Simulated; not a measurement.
**A Ag vacancy in cuprite Ag2O, 47 atoms, charge −1**

Wanted: path and barrier of the jump (PBEsol and HSE06).

Program: an electronic-structure code, PAW, plane waves. These are calculated values, not measurements.

## Step 1: Starting point

47 atoms (31 Ag, 16 O); a = 9.415 Å, b = 9.415 Å, c = 9.415 Å, α = 90.00°, β = 90.00°, γ = 90.00°. All atoms were shaken off their sites by about 0.02 Å along each axis; atoms next to an added one may be pushed further to make room. Defect site 1: (0.625, 0.625, 0.625).

Steps to follow: (2) PBEsol relaxation at the single k point (¼, ¼, ¼), on 1 × NVIDIA GB200 with 8 threads of Arm Neoverse-V2; (3) HSE06 single point at the single k point (¼, ¼, ¼), on 1 × NVIDIA GB200 with 8 threads of Arm Neoverse-V2; (4) PBEsol band at the single k point (¼, ¼, ¼), on 1 × NVIDIA GB200 with 8 threads of Arm Neoverse-V2; (5) HSE06 single point at the single k point (¼, ¼, ¼), on 1 × NVIDIA GB200 with 8 threads of Arm Neoverse-V2.

## Step 2: Relaxation of the positions (PBEsol)

The input, in.yaml:

```yaml
crystal:
  lattice:
    - [9.414896, 0.000000, 0.000000]
    - [0.000000, 9.414896, 0.000000]
    - [0.000000, 0.000000, 9.414896]
  atoms:
    - { symbol: Ag, position: [0.127811, 0.125491, 0.128023] }
    - { symbol: Ag, position: [0.126393, 0.122667, 0.621804] }
    - { symbol: Ag, position: [0.123845, 0.626529, 0.127043] }
    - { symbol: Ag, position: [0.126205, 0.624576, 0.627025] }
    - { symbol: Ag, position: [0.623244, 0.127021, 0.123947] }
    - { symbol: Ag, position: [0.624433, 0.124381, 0.630347] }
    - { symbol: Ag, position: [0.624370, 0.620987, 0.120138] }
    - { symbol: Ag, position: [0.373814, 0.378150, 0.125934] }
    - { symbol: Ag, position: [0.374693, 0.375439, 0.625253] }
    - { symbol: Ag, position: [0.372977, 0.870298, 0.125755] }
    - { symbol: Ag, position: [0.375213, 0.874936, 0.624124] }
    - { symbol: Ag, position: [0.873297, 0.376957, 0.123479] }
    - { symbol: Ag, position: [0.875321, 0.371842, 0.625212] }
    - { symbol: Ag, position: [0.874830, 0.877384, 0.131400] }
    - { symbol: Ag, position: [0.875774, 0.870355, 0.626402] }
    - { symbol: Ag, position: [0.376608, 0.125301, 0.375715] }
    - { symbol: Ag, position: [0.370885, 0.127410, 0.874499] }
    - { symbol: Ag, position: [0.376849, 0.625610, 0.368901] }
    - { symbol: Ag, position: [0.370412, 0.625913, 0.873008] }
    - { symbol: Ag, position: [0.875987, 0.126554, 0.373893] }
    - { symbol: Ag, position: [0.871075, 0.124333, 0.874496] }
    - { symbol: Ag, position: [0.876679, 0.625697, 0.374310] }
    - { symbol: Ag, position: [0.875483, 0.622541, 0.871087] }
    - { symbol: Ag, position: [0.126127, 0.372277, 0.371921] }
    - { symbol: Ag, position: [0.125370, 0.374028, 0.876254] }
    - { symbol: Ag, position: [0.128670, 0.875500, 0.373475] }
    - { symbol: Ag, position: [0.124445, 0.873269, 0.872357] }
    - { symbol: Ag, position: [0.626389, 0.378221, 0.371711] }
    - { symbol: Ag, position: [0.624989, 0.375800, 0.871916] }
    - { symbol: Ag, position: [0.622541, 0.872803, 0.378855] }
    - { symbol: Ag, position: [0.622790, 0.877037, 0.869520] }
    - { symbol: O, position: [0.000638, 0.999382, 0.998383] }
    - { symbol: O, position: [0.000836, 0.001453, 0.499068] }
    - { symbol: O, position: [0.002951, 0.502957, 0.001800] }
    - { symbol: O, position: [0.000094, 0.499384, 0.500887] }
    - { symbol: O, position: [0.499353, 0.001356, 0.999618] }
    - { symbol: O, position: [0.501235, 0.999816, 0.503953] }
    - { symbol: O, position: [0.503438, 0.498126, 0.998186] }
    - { symbol: O, position: [0.502850, 0.501568, 0.500072] }
    - { symbol: O, position: [0.247497, 0.246371, 0.248200] }
    - { symbol: O, position: [0.255174, 0.250395, 0.752086] }
    - { symbol: O, position: [0.249793, 0.748226, 0.248975] }
    - { symbol: O, position: [0.250777, 0.748163, 0.750181] }
    - { symbol: O, position: [0.750537, 0.251985, 0.250013] }
    - { symbol: O, position: [0.749506, 0.252245, 0.747541] }
    - { symbol: O, position: [0.749805, 0.750675, 0.250375] }
    - { symbol: O, position: [0.749947, 0.747768, 0.751812] }
  symmetry: { detect: false }
kpoints:
  mp_grid: { grid: [1, 1, 1], shift: [0.25, 0.25, 0.25] }
hamiltonian:
  xc: pbesol
total_charge: -1
scf:
  occupations: { method: fermi_dirac, width: 0.01 }
relax:
  f_tol: 0.03
  max_steps: 80
  escape_saddle: false
  adjacent_minimum: "off"
output:
  forces: true
  eigenvalues: true
  populations: true
  charged_corrections: { epsilon: 8.8 }
```

Started as:

```
dft run in.yaml --threads 8 --pin off --max-ram 118750MiB --runs-dir r --events-out ev --progress --plain --backend cuda --devices 0, --max-vram 170GiB
```

The runs that follow: HSE06 single point; Elastic band between the two sites; HSE06 single point.

What does the calculation give? Wanted: for each run, top filled to lowest empty.

The runs gave:

```
                   level         time  top filled to lowest empty (eV)
      PBEsol, relaxation  3.1 s (GPU)                             0.79
                   HSE06   15 s (GPU)                             2.01
HSE06, at the band's top   15 s (GPU)                             1.96
```

| quantity | value |
| --- | --- |
| relaxation | 4 recorded steps, 0.54 eV gained |
| largest shift | 0.27 Å (O47) |
| barrier forwards, backwards | 0.60, 0.61 eV |
| jump | Ag by 3.07 Å |
| band iterations | 15 |
| top less start by HSE06 | 0.71 eV |

**What this shows.** The relaxation lowers the energy by 0.54 eV; the largest shift is 0.27 Å (O47). Part of this undoes the random shake of the start. The PBEsol barrier is 0.60 eV forwards and 0.61 eV back, about 23 times kT at 300 K, without charge corrections. The cell's size and k points aren't converged for it. The program's check left the order of the top open. On the same two geometries HSE06 gives 0.71 eV. At the same k points, PBEsol gives a spacing 1.22 eV smaller than the 2.01 eV of HSE06. In a defect cell this spacing can involve defect levels, so it need not be the gap.
